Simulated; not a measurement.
# HfTi: what a guessed cell relaxes into, part 3 of 3

Where does this trial cell of HfTi go when cell and atoms are let free?

DFT PBE, scalar-relativistic, plane waves, PAW. The steps go on from the part before.

## (4) Spin check on a coarse mesh

input.yaml

```yaml
crystal:
  lattice:
    - [2.8991735638, 0.0, 0.0]
    - [-1.4495867819, 2.5107579562, 0.0]
    - [0.0, 0.0, 5.7298949241]
  atoms:
    - { symbol: Hf, position: [0.0, 0.0, 0.5] }
    - { symbol: Ti, position: [0.0, 0.0, 0.0], spin: 1.0 }
basis:
  ecutwfc: 420
kpoints:
  mp_grid: { grid: [6, 6, 4] }
hamiltonian:
  xc: pbe
scf:
  occupations: { method: gaussian, width: 0.1 }
  lower_state_search: "off"
output:
  forces: true
  stress: true
  eigenvalues: true
  populations: true
magnetization:
  spin_polarized: true
```

Run with:

```
$ dft run input.yaml --threads 1 --pin off --max-ram 2560MiB --backend cpu --events-out ev --progress --plain --runs-dir out
```

What it wrote, cut to the lines that bear on the results:

```text
[...]
SCF converged after 21 iterations
Magnetization: 0.1724 μB (19.0862 up, 18.9138 down)
Absolute magnetization: 0.1868 μB (∫|ρ↑−ρ↓|, with the PAW one-centre terms)
Spin contamination: 0.0156 ħ² per cell (⟨S²⟩ above its minimum at these occupations)
Per-site moments (μB) at R_I (Å): [(0.029611672563114113, 1.181790828095625), (0.1132994935049793, 1.181790828095625)]
Free energy (F): -18220.004424 eV
[...]
--- Stress (GPa, compression-positive) ---
        0.172439       0.000000      -0.000000
        0.000000       0.172439       0.000000
       -0.000000       0.000000       0.234344
  P = ⅓ Tr σ = 0.1931 GPa (1.931 kbar)
--- Band table (eV; the first three rows and the last of 42) ---
[... band rows left out ...]
[...]
--- Löwdin populations: 2 sites ---
  site symbol       q [e]    m [muB]
     0     Hf     26.1105     0.0399
     1     Ti     11.6972     0.1349
  spilling = 0.005060 (of n_electrons = 38.000000)
```

It took 5.1 s on 1 thread of Arm Neoverse V2, shared host; peak memory 0.32 GiB.

Site by site:

```tsv
atom	moment in the atom's sphere (μB)	Löwdin electrons
Hf1	0.03	26.11
Ti2	0.11	11.70
```

The Löwdin counts miss 0.19 of the 38 electrons, which the atomic orbitals do not span, so they are no charges.

The same cell is solved with trial moments on Ti. The largest site moment that stays is 0.11 μB and the cell's total 0.17 μB. The workflow keeps spin only above 0.25 μB on a site, so the next run goes without spin.

## (5) Relaxation on the finer mesh

The end of the coarse run is made exact in the group found at a tolerance of 0.06 Å and reduced to its primitive cell.

input.yaml

```yaml
crystal:
  lattice:
    - [2.8991735638, 0.0, 0.0]
    - [-1.4495867819, 2.5107579562, 0.0]
    - [0.0, 0.0, 5.7298949241]
  atoms:
    - { symbol: Hf, position: [0.0, 0.0, 0.5] }
    - { symbol: Ti, position: [0.0, 0.0, 0.0] }
basis:
  ecutwfc: 420
kpoints:
  mp_grid: { grid: [24, 24, 10] }
hamiltonian:
  xc: pbe
scf:
  occupations: { method: gaussian, width: 0.1 }
output:
  forces: true
  stress: true
  eigenvalues: true
relax:
  adjacent_minimum: "off"
  f_tol: 0.01
  max_steps: 80
  cell: { stress_tol: 0.05 }
```

Run with:

```
$ dft run input.yaml --threads 1 --pin off --max-ram 2560MiB --backend cpu --events-out ev --progress --plain --runs-dir out
```

What it wrote:

```text
Warning: RAYON_NUM_THREADS=1 ignored (pool sized by the plan → 1); use --threads N
[... 9 set-up lines as earlier in the session ...]
Crystal: 2 atoms, lattice volume = 41.709 Å³
Basis set: ecut = 420 eV, 799 PW (Γ), exchange–correlation on 40×40×80 points (8 copies of the dense FFT grid, shifted against one another)
Bands: 23, of which v1, the nominal top of the filled ones, is band 19 counted from 1 (18 counted from 0)
Symmetry: 24 space group operations
Space group: P6/mmm (ITA 191), of the structure as read, at distance tolerance 3.5e-5 Å
k-points: 366 of 5760
[... 8 set-up lines as earlier in the session ...]
SCF iter   1: F=—  HF=-18220.045818 eV  |F-HF|=—  |Δ(HF+E_count)|=         —  Δρ=9.52e-3  dr2=7.70e-2  ethr=1.77e-3  ⟨swp⟩=3.5  Hψ=29094  notcnv=0
preconditioner: auto → Kerker (q_TF=auto, 2.686 Å⁻¹)  [metal: Δε(μ)=0.008 eV  Ē_g=17.694 eV  σ=0.100 eV  W_gap=0.04  n_scr=10 (ndim 8)  ℏωp=33.5 eV  f_vac=0.000  D(μ)=1.90/eV (n_scr^D=22)]
SCF iter   2: F=—  HF=-18220.039275 eV  |F-HF|=—  |Δ(HF+E_count)|=   6.54e-3  Δρ=4.42e-3  dr2=2.02e-2  ethr=2.03e-4  ⟨swp⟩=1.0  Hψ=11346  notcnv=0
SCF iter   3: F=—  HF=-18220.037606 eV  |F-HF|=—  |Δ(HF+E_count)|=   1.67e-3  Δρ=7.66e-4  dr2=5.22e-4  ethr=5.31e-5  ⟨swp⟩=1.5  Hψ=8710  notcnv=0
SCF iter   4: F=—  HF=-18220.037497 eV  |F-HF|=—  |Δ(HF+E_count)|=   1.09e-4  Δρ=4.64e-4  dr2=5.55e-5  ethr=1.37e-6  ⟨swp⟩=2.0  Hψ=15332  notcnv=0
SCF iter   5: F=—  HF=-18220.037470 eV  |F-HF|=—  |Δ(HF+E_count)|=   2.66e-5  Δρ=1.77e-4  dr2=9.31e-6  ethr=1.46e-7  ⟨swp⟩=2.3  Hψ=13963  notcnv=0
SCF iter   6: F=—  HF=-18220.037470 eV  |F-HF|=—  |Δ(HF+E_count)|=   4.32e-7  Δρ=3.09e-5  dr2=4.67e-7  ethr=2.45e-8  ⟨swp⟩=2.0  Hψ=12565  notcnv=0
SCF iter   7: F=-18220.037470 eV  HF=-18220.037470 eV  |F-HF|=5.00e-8  |Δ(HF+E_count)|=   2.18e-8  Δρ=1.03e-5  dr2=5.08e-8  ethr=2.63e-10  ⟨swp⟩=5.2  Hψ=34798  notcnv=0
the search or the solves at the SCF's close seem to have found levels that the self-consistency loop had missed (the run counts 4). By its estimate they hold under 1e-12 electrons; where the run keeps them, the occupations were computed again with them
SCF 1 converged in 7 iterations: F = -18220.037470 eV  dr2 = 5.08e-8
relax step   1: F+E_penalty+E_count = -18220.03747034 eV  Δ(F+E_penalty+E_count) = +0.000e0 eV  max|allowed force component| = 9.244e-33 eV/Å  Δτ_max = 0.0000 Å  P = -0.481 GPa  Ω = 41.709 Å³  (7 SCF iters, dr2 threshold 1.00e-7 eV, accepted)
Crystal: 2 atoms, lattice volume = 41.258 Å³
[... 2 set-up lines as earlier in the session ...]
iter 1 solved again at ethr=8.77e-6 eV; its pass at ethr=3.10e-3 eV (dr2=3.33e-3 eV) is discarded
SCF iter   1: F=—  HF=-18220.038003 eV  |F-HF|=—  |Δ(HF+E_count)|=         —  Δρ=1.75e-3  dr2=3.57e-3  ethr=8.77e-6  ⟨swp⟩=2.0  Hψ=44582  notcnv=0
preconditioner: auto → Kerker (q_TF=auto, 2.691 Å⁻¹)  [metal: Δε(μ)=0.003 eV  Ē_g=17.766 eV  σ=0.100 eV  W_gap=0.02  n_scr=10 (ndim 8)  ℏωp=33.7 eV  f_vac=0.000  D(μ)=1.76/eV (n_scr^D=22)]
SCF iter   2: F=—  HF=-18220.037664 eV  |F-HF|=—  |Δ(HF+E_count)|=   3.39e-4  Δρ=8.26e-4  dr2=8.70e-4  ethr=8.77e-6  ⟨swp⟩=1.2  Hψ=8505  notcnv=0
SCF iter   3: F=—  HF=-18220.037541 eV  |F-HF|=—  |Δ(HF+E_count)|=   1.23e-4  Δρ=1.80e-4  dr2=2.07e-5  ethr=2.29e-6  ⟨swp⟩=1.5  Hψ=8651  notcnv=0
SCF iter   4: F=—  HF=-18220.037544 eV  |F-HF|=—  |Δ(HF+E_count)|=   2.75e-6  Δρ=1.08e-4  dr2=6.03e-6  ethr=5.44e-8  ⟨swp⟩=2.2  Hψ=15155  notcnv=0
SCF iter   5: F=—  HF=-18220.037537 eV  |F-HF|=—  |Δ(HF+E_count)|=   7.50e-6  Δρ=4.52e-5  dr2=1.33e-6  ethr=1.59e-8  ⟨swp⟩=2.2  Hψ=15350  notcnv=0
SCF iter   6: F=-18220.037536 eV  HF=-18220.037537 eV  |F-HF|=1.65e-7  |Δ(HF+E_count)|=   1.43e-7  Δρ=1.64e-5  dr2=7.20e-8  ethr=5.26e-10  ⟨swp⟩=3.3  Hψ=38516  notcnv=0
the search or the solves at the SCF's close seem to have found levels that the self-consistency loop had missed (the run counts 1). By its estimate they hold under 1e-12 electrons; where the run keeps them, the occupations were computed again with them
SCF 2 converged in 6 iterations: F = -18220.037536 eV  dr2 = 7.20e-8
relax step   2: F+E_penalty+E_count = -18220.03753641 eV  Δ(F+E_penalty+E_count) = -6.607e-5 eV  max|allowed force component| = 4.930e-32 eV/Å  Δτ_max = 0.0000 Å  P = +0.592 GPa  Ω = 41.258 Å³  energy of the carried Pulay correction = +7.320e-5 eV  (6 SCF iters, dr2 threshold 2.00e-7 eV, rejected (line search))
Crystal: 2 atoms, lattice volume = 41.529 Å³
iter 1 solved again at ethr=2.18e-6 eV; its pass at ethr=3.10e-3 eV (dr2=8.27e-4 eV) is discarded
SCF iter   1: F=—  HF=-18220.038187 eV  |F-HF|=—  |Δ(HF+E_count)|=         —  Δρ=8.16e-4  dr2=9.02e-4  ethr=2.18e-6  ⟨swp⟩=2.1  Hψ=44539  notcnv=0
preconditioner: auto → Kerker (q_TF=auto, 2.688 Å⁻¹)  [metal: Δε(μ)=0.002 eV  Ē_g=17.761 eV  σ=0.100 eV  W_gap=0.01  n_scr=10 (ndim 8)  ℏωp=33.6 eV  f_vac=0.000  D(μ)=1.83/eV (n_scr^D=22)]
SCF iter   2: F=—  HF=-18220.038116 eV  |F-HF|=—  |Δ(HF+E_count)|=   7.09e-5  Δρ=3.71e-4  dr2=2.11e-4  ethr=2.18e-6  ⟨swp⟩=1.2  Hψ=8506  notcnv=0
SCF iter   3: F=—  HF=-18220.038093 eV  |F-HF|=—  |Δ(HF+E_count)|=   2.32e-5  Δρ=7.55e-5  dr2=3.93e-6  ethr=5.55e-7  ⟨swp⟩=1.6  Hψ=8695  notcnv=0
SCF iter   4: F=—  HF=-18220.038093 eV  |F-HF|=—  |Δ(HF+E_count)|=   2.18e-8  Δρ=4.59e-5  dr2=1.10e-6  ethr=1.04e-8  ⟨swp⟩=2.1  Hψ=15014  notcnv=0
SCF iter   5: F=—  HF=-18220.038091 eV  |F-HF|=—  |Δ(HF+E_count)|=   1.34e-6  Δρ=1.92e-5  dr2=2.45e-7  ethr=2.91e-9  ⟨swp⟩=2.0  Hψ=15297  notcnv=0
SCF iter   6: F=—  HF=-18220.038091 eV  |F-HF|=—  |Δ(HF+E_count)|=   2.84e-8  Δρ=7.30e-6  dr2=1.46e-8  ethr=6.45e-10  ⟨swp⟩=2.0  Hψ=15399  notcnv=0
SCF iter   7: F=—  HF=-18220.038091 eV  |F-HF|=—  |Δ(HF+E_count)|=   1.07e-8  Δρ=1.14e-6  dr2=5.87e-10  ethr=3.85e-11  ⟨swp⟩=2.0  Hψ=15401  notcnv=0
SCF iter   8: F=—  HF=-18220.038091 eV  |F-HF|=—  |Δ(HF+E_count)|=  2.55e-11  Δρ=3.86e-7  dr2=5.33e-11  ethr=1.54e-12  ⟨swp⟩=2.0  Hψ=12391  notcnv=0
SCF iter   9: F=-18220.038091 eV  HF=-18220.038091 eV  |F-HF|=1.09e-11  |Δ(HF+E_count)|=  4.00e-11  Δρ=1.21e-7  dr2=3.85e-12  ethr=1.00e-12  ⟨swp⟩=5.9  Hψ=40595  notcnv=0
SCF 3 converged in 9 iterations: F = -18220.038091 eV  dr2 = 3.85e-12
relax step   3: F+E_penalty+E_count = -18220.03809146 eV  Δ(F+E_penalty+E_count) = -6.211e-4 eV  max|allowed force component| = 1.233e-31 eV/Å  Δτ_max = 0.0000 Å  P = -0.037 GPa  Ω = 41.529 Å³  energy of the carried Pulay correction = +2.939e-5 eV  (9 SCF iters, accepted)
Crystal: 2 atoms, lattice volume = 41.497 Å³
iter 1 solved again at ethr=8.58e-9 eV; its pass at ethr=3.10e-3 eV (dr2=3.26e-6 eV) is discarded
SCF iter   1: F=—  HF=-18220.038098 eV  |F-HF|=—  |Δ(HF+E_count)|=         —  Δρ=9.08e-5  dr2=4.57e-6  ethr=8.58e-9  ⟨swp⟩=2.0  Hψ=44716  notcnv=0
preconditioner: auto → Kerker (q_TF=auto, 2.689 Å⁻¹)  [metal: Δε(μ)=0.003 eV  Ē_g=17.761 eV  σ=0.100 eV  W_gap=0.02  n_scr=10 (ndim 8)  ℏωp=33.6 eV  f_vac=0.000  D(μ)=1.85/eV (n_scr^D=22)]
SCF iter   2: F=—  HF=-18220.038099 eV  |F-HF|=—  |Δ(HF+E_count)|=   1.07e-6  Δρ=4.85e-5  dr2=1.44e-6  ethr=8.58e-9  ⟨swp⟩=1.2  Hψ=8493  notcnv=0
SCF iter   3: F=—  HF=-18220.038099 eV  |F-HF|=—  |Δ(HF+E_count)|=   3.13e-7  Δρ=1.15e-5  dr2=7.19e-8  ethr=3.80e-9  ⟨swp⟩=2.0  Hψ=12265  notcnv=0
SCF iter   4: F=—  HF=-18220.038099 eV  |F-HF|=—  |Δ(HF+E_count)|=   6.10e-8  Δρ=6.07e-6  dr2=1.67e-8  ethr=1.89e-10  ⟨swp⟩=2.0  Hψ=15313  notcnv=0
iter 5 did not close the SCF: its close was put off for the readings that it lacked (scf_convergence_deferred on its scf_iter line)
SCF iter   5: F=-18220.038099 eV  HF=-18220.038099 eV  |F-HF|=4.84e-10  |Δ(HF+E_count)|=   5.54e-9  Δρ=2.38e-6  dr2=1.70e-9  ethr=4.41e-11  ⟨swp⟩=2.0  Hψ=12443  notcnv=0
SCF iter   6: F=-18220.038099 eV  HF=-18220.038099 eV  |F-HF|=1.09e-10  |Δ(HF+E_count)|=    0.00e0  Δρ=5.50e-7  dr2=1.18e-10  ethr=4.49e-12  ⟨swp⟩=2.5  Hψ=29990  notcnv=0
SCF 4 converged in 6 iterations: F = -18220.038099 eV  dr2 = 1.18e-10
relax step   4: F+E_penalty+E_count = -18220.03809867 eV  Δ(F+E_penalty+E_count) = -7.219e-6 eV  max|allowed force component| = 8.166e-32 eV/Å  Δτ_max = 0.0000 Å  P = +0.026 GPa  Ω = 41.497 Å³  energy of the carried Pulay correction = +3.450e-5 eV  (6 SCF iters, dr2 threshold 1.44e-8 eV, accepted)
Crystal: 2 atoms, lattice volume = 41.510 Å³
iter 1 solved again at ethr=1.36e-9 eV; its pass at ethr=3.10e-3 eV (dr2=5.18e-7 eV) is discarded
SCF iter   1: F=—  HF=-18220.038097 eV  |F-HF|=—  |Δ(HF+E_count)|=         —  Δρ=3.58e-5  dr2=7.21e-7  ethr=1.36e-9  ⟨swp⟩=2.0  Hψ=44709  notcnv=0
preconditioner: auto → Kerker (q_TF=auto, 2.688 Å⁻¹)  [metal: Δε(μ)=0.002 eV  Ē_g=17.761 eV  σ=0.100 eV  W_gap=0.01  n_scr=10 (ndim 8)  ℏωp=33.6 eV  f_vac=0.000  D(μ)=1.84/eV (n_scr^D=22)]
SCF iter   2: F=—  HF=-18220.038099 eV  |F-HF|=—  |Δ(HF+E_count)|=   1.91e-6  Δρ=1.93e-5  dr2=2.28e-7  ethr=1.36e-9  ⟨swp⟩=1.2  Hψ=8520  notcnv=0
SCF iter   3: F=—  HF=-18220.038099 eV  |F-HF|=—  |Δ(HF+E_count)|=   4.97e-8  Δρ=4.36e-6  dr2=9.86e-9  ethr=6.00e-10  ⟨swp⟩=2.0  Hψ=12122  notcnv=0
iter 4 did not close the SCF: its close was put off for the readings that it lacked (scf_convergence_deferred on its scf_iter line)
SCF iter   4: F=-18220.038099 eV  HF=-18220.038099 eV  |F-HF|=2.01e-9  |Δ(HF+E_count)|=   8.05e-9  Δρ=2.43e-6  dr2=2.51e-9  ethr=2.60e-11  ⟨swp⟩=2.1  Hψ=15314  notcnv=0
iter 5 did not close the SCF: its close was put off for the readings that it lacked (scf_convergence_deferred on its scf_iter line)
SCF iter   5: F=-18220.038099 eV  HF=-18220.038099 eV  |F-HF|=8.37e-11  |Δ(HF+E_count)|=  9.09e-10  Δρ=8.97e-7  dr2=2.55e-10  ethr=6.61e-12  ⟨swp⟩=2.1  Hψ=12697  notcnv=0
SCF iter   6: F=-18220.038099 eV  HF=-18220.038099 eV  |F-HF|=2.18e-11  |Δ(HF+E_count)|=    0.00e0  Δρ=2.24e-7  dr2=2.08e-11  ethr=1.00e-12  ⟨swp⟩=2.3  Hψ=28176  notcnv=0
SCF 5 converged in 6 iterations: F = -18220.038099 eV  dr2 = 2.08e-11
relax step   5: F+E_penalty+E_count = -18220.03809852 eV  Δ(F+E_penalty+E_count) = +1.551e-7 eV  max|allowed force component| = 1.515e-32 eV/Å  Δτ_max = 0.0000 Å  P = +0.000 GPa  Ω = 41.510 Å³  energy of the carried Pulay correction = +3.245e-5 eV  (6 SCF iters, dr2 threshold 6.78e-9 eV, accepted)
[... 1 set-up line as earlier in the session ...]
iter 1 solved again at ethr=3.30e-9 eV; its pass at ethr=3.10e-3 eV (dr2=1.26e-6 eV) is discarded
SCF iter   1: F=—  HF=-18220.038064 eV  |F-HF|=—  |Δ(HF+E_count)|=         —  Δρ=5.66e-6  dr2=1.89e-9  ethr=3.30e-9  ⟨swp⟩=3.8  Hψ=58470  notcnv=0
preconditioner: auto → Kerker (q_TF=auto, 2.688 Å⁻¹)  [metal: Δε(μ)=0.003 eV  Ē_g=17.761 eV  σ=0.100 eV  W_gap=0.01  n_scr=10 (ndim 8)  ℏωp=33.6 eV  f_vac=0.000  D(μ)=1.84/eV (n_scr^D=22)]
SCF iter   2: F=—  HF=-18220.038066 eV  |F-HF|=—  |Δ(HF+E_count)|=   2.03e-6  Δρ=3.46e-6  dr2=2.18e-9  ethr=4.98e-12  ⟨swp⟩=3.1  Hψ=18693  notcnv=0
SCF iter   3: F=—  HF=-18220.038066 eV  |F-HF|=—  |Δ(HF+E_count)|=  1.96e-10  Δρ=2.06e-6  dr2=4.88e-10  ethr=4.98e-12  ⟨swp⟩=2.0  Hψ=13151  notcnv=0
iter 4 did not close the SCF: its close was put off for the readings that it lacked (scf_convergence_deferred on its scf_iter line)
SCF iter   4: F=-18220.038066 eV  HF=-18220.038066 eV  |F-HF|=7.28e-12  |Δ(HF+E_count)|=  3.06e-10  Δρ=2.22e-7  dr2=8.19e-12  ethr=1.28e-12  ⟨swp⟩=2.3  Hψ=13604  notcnv=0
iter 5 did not close the SCF: its close was put off for the readings that it lacked (scf_convergence_deferred on its scf_iter line)
SCF iter   5: F=-18220.038066 eV  HF=-18220.038066 eV  |F-HF|=3.64e-12  |Δ(HF+E_count)|=  3.64e-12  Δρ=5.73e-8  dr2=7.67e-13  ethr=1.00e-12  ⟨swp⟩=1.0  Hψ=8418  notcnv=0
iter 6 did not close the SCF: its close was put off for the readings that it lacked (scf_convergence_deferred on its scf_iter line)
SCF iter   6: F=-18220.038066 eV  HF=-18220.038066 eV  |F-HF|=0.00e0  |Δ(HF+E_count)|=  3.64e-12  Δρ=2.15e-8  dr2=1.73e-13  ethr=1.00e-12  ⟨swp⟩=1.0  Hψ=8418  notcnv=0
iter 7 did not close the SCF: its close was put off for the readings that it lacked (scf_convergence_deferred on its scf_iter line)
SCF iter   7: F=-18220.038066 eV  HF=-18220.038066 eV  |F-HF|=7.28e-12  |Δ(HF+E_count)|=    0.00e0  Δρ=4.86e-9  dr2=7.66e-15  ethr=1.00e-12  ⟨swp⟩=1.0  Hψ=8418  notcnv=0
SCF iter   8: F=-18220.038066 eV  HF=-18220.038066 eV  |F-HF|=7.28e-12  |Δ(HF+E_count)|=  7.28e-12  Δρ=1.34e-9  dr2=8.83e-16  ethr=1.00e-12  ⟨swp⟩=3.1  Hψ=29393  notcnv=0
SCF 6 converged in 8 iterations: F = -18220.038066 eV  dr2 = 8.83e-16
relax step   6: F+E_penalty+E_count = -18220.03806613 eV  Δ(F+E_penalty+E_count) = +3.239e-5 eV  max|allowed force component| = 4.828e-32 eV/Å  Δτ_max = 0.0000 Å  P = +0.001 GPa  Ω = 41.510 Å³  stress off target by 1.43e-3 GPa  SCF on the basis re-selected at this cell (its energy is not comparable with the rows above)  (8 SCF iters)
basis re-selected at this cell: Δ(F+E_penalty+E_count) = +3.239e-5 eV, ΔP = +0.000 GPa vs the last step (what re-selecting the basis moved, of the pressure what is left beyond the Pulay correction that the steps carried, after the strain that the cell walked since its last selection, with what the two solves' SCF thresholds leave and, on support functions, any second-order correction that the steps lacked; it is no measure of the basis error at this ecutwfc). This SCF's stress stands 1.43e-3 GPa from its target on what of the cell is left free (relax.cell.stress_tol is 5.00e-2 GPa) and its largest allowed force component is 4.83e-32 eV/Å (relax.f_tol is 1.00e-2 eV/Å): within both
SCF converged after 8 iterations
Free energy (F): -18220.038066 eV
Harris-Foulkes:  -18220.038066 eV  (|F-HF|=7.28e-12)
Internal energy: -18220.028853 eV  (E = F + TS)
E sigma→0 (E₀):  -18220.033460 eV
Entropy (-TS):   -0.009213 eV (-4.606 meV/atom)
Fermi energy:    15.856617 eV
--- Per-component energies (eV) ---
  E_band       = -183.423364
  E_kinetic    = 699.436336
  E_local      = -7001.574819  (includes V_loc(G=0)·N_el)
  E_nonlocal   = -1234.844355
  E_hartree    = 3247.058913
  E_xc         = -397.943104
  E_vxc        = -388.597774  (∫ρ·V_xc dr)
  E_paw        = -7976.733130  (= ΣΔE_a)
  E_vpaw       = 1248.039313  (= ΣTr[D̂ρ^β])
  E_aug_tail   = 0.000110  (compensation charges beyond the density's cutoff)
  E_ewald      = -5555.428805
  E_smearing   = -0.009213  (= −TS)
  E_closure    = -0.000000  (closes the sum)
  Σ components = -18220.038066   (vs F -18220.038066, Δ=0.00e0)
--- Forces (eV/Å), atoms counted from 1 ---
  atom   1  Hf    -0.00000000     0.00000000     0.00000000
  atom   2  Ti    -0.00000000     0.00000000     0.00000000
  max |Σ_I F_I| component: 1.01e-31 eV/Å
--- Stress (GPa, compression-positive) ---
        0.000736      -0.000000      -0.000000
        0.000000       0.000736      -0.000000
       -0.000000      -0.000000       0.001435
  P = ⅓ Tr σ = 0.0010 GPa (0.010 kbar)
--- Band table (eV; the first three rows and the last of 366) ---
  k-point 0: bands = ["-45.6078", "-40.8202", "-17.1690", "-16.7652", "-16.7652", "-14.3727", "-13.6018", "-13.6018", "4.4089", "4.4637", "4.4843", "4.4843", "4.5333", "4.5333", "4.5959", "9.4752", "12.8406", "14.6041", "15.3798", "17.0028", "17.0028", "18.0585", "18.0585"]
  k-point 1: bands = ["-45.6078", "-40.8202", "-17.1659", "-16.7652", "-16.7652", "-14.3773", "-13.6018", "-13.6018", "4.4089", "4.4635", "4.4843", "4.4843", "4.5332", "4.5332", "4.5959", "9.5266", "12.7397", "14.6064", "15.4375", "17.0073", "17.0073", "18.0524", "18.0524"]
  k-point 2: bands = ["-45.6078", "-40.8203", "-17.1575", "-16.7652", "-16.7652", "-14.3895", "-13.6019", "-13.6019", "4.4089", "4.4630", "4.4843", "4.4843", "4.5331", "4.5331", "4.5959", "9.6734", "12.4698", "14.6511", "15.5378", "17.0196", "17.0196", "18.0362", "18.0362"]
  k-point 365: bands = ["-45.4607", "-40.7240", "-17.1314", "-17.1314", "-17.0446", "-14.5881", "-14.5881", "-14.1695", "4.4480", "4.4822", "4.4822", "4.5026", "4.5026", "4.5187", "4.5518", "15.0564", "15.0564", "15.4189", "15.4189", "17.2749", "17.5204", "17.5204", "17.5582"]
--- Relaxed structure (5 steps of the walk, 4 accepted, 1 SCFs on fresh bases) ---
  F+E_penalty+E_count = -18220.03806613 eV   max|allowed force component| = 4.828e-32 eV/Å   (the final SCF, on the basis selected at the relaxed cell)
  cell:  # Å, volume = 41.5096 Å³
    - [2.89071641402452, -8.586935267969093e-34, 4.2934676339845465e-34]
    - [-1.44535820701226, 2.5034338496818895, -2.4456246065133588e-33]
    - [8.485562475487927e-34, -5.091337485292757e-33, 5.735971992758716]
  atoms:
    - { symbol: Hf, position: [1.2364790316453443e-38, -2.9963716042939963e-37, 0.49999999999999994] }
    - { symbol: Ti, position: [-1.2364790316363843e-38, 2.9963716042952663e-37, -1.608611746708759e-86] }
```

Wall time 96 s (1 thread of Arm Neoverse V2, shared host); peak memory 0.58 GiB.

The steps of the relaxation:

| step | energy from step 1 (eV/cell) | largest force component (eV/Å) | pressure (GPa) | volume (Å³) |
| --- | --- | --- | --- | --- |
| 1 | 0.0000 | 0.0000 | -0.48 | 41.71 |
| 2 | -0.0001 | 0.0000 | 0.59 | 41.26 |
| 3 | -0.0006 | 0.0000 | -0.04 | 41.53 |
| 4 | -0.0006 | 0.0000 | 0.03 | 41.50 |
| 5 | -0.0006 | 0.0000 | 0.00 | 41.51 |
| 6 | -0.0006 | 0.0000 | 0.00 | 41.51 |

Step 1 is the start. Step 6 repeats the geometry before it on a plane-wave basis chosen anew for that cell, so its energy need not be comparable with the rows above. Step 2 was tried and not accepted.

|  | before | after | change |
| --- | --- | --- | --- |
| a (Å) | 2.899 | 2.891 | -0.3 % |
| b (Å) | 2.899 | 2.891 | -0.3 % |
| c (Å) | 5.730 | 5.736 | +0.1 % |
| volume (Å³/atom) | 20.85 | 20.75 | -0.5 % |
| shortest distance (Å) | 2.865 | 2.868 | +0.1 % |
| space group (0.01 Å) | P6/mmm | P6/mmm | same |

The run keeps the 24 symmetry operations of the start, so it could not have lowered the symmetry.

## (6) Results

The summary covers parts 1 to 3. Changes of volume or cell count from the first structure of part 1.

| quantity | value |
| --- | --- |
| symmetry at the end (tolerance 0.05 Å) | space group P6/mmm (No. 191) |
| conventional cell | a = 2.891 Å, b = 2.891 Å, c = 5.736 Å, α = 90.00°, β = 90.00°, γ = 120.00° |
| volume | 20.75 Å³/atom |
| energy over the elements | +0.50 eV/atom |
| gap on the mesh | none (metal) |

What this shows: The symmetry goes from space group P6mm (No. 183) to space group P6/mmm (No. 191), and the volume per atom grows by 13.6 % from the first guess. With a positive formation energy it can't be a ground state. No finished test with a distortion of lower symmetry is shown, so the end may be a saddle point. Spin-orbit coupling is left out for Hf. Other magnetic orders were not searched.
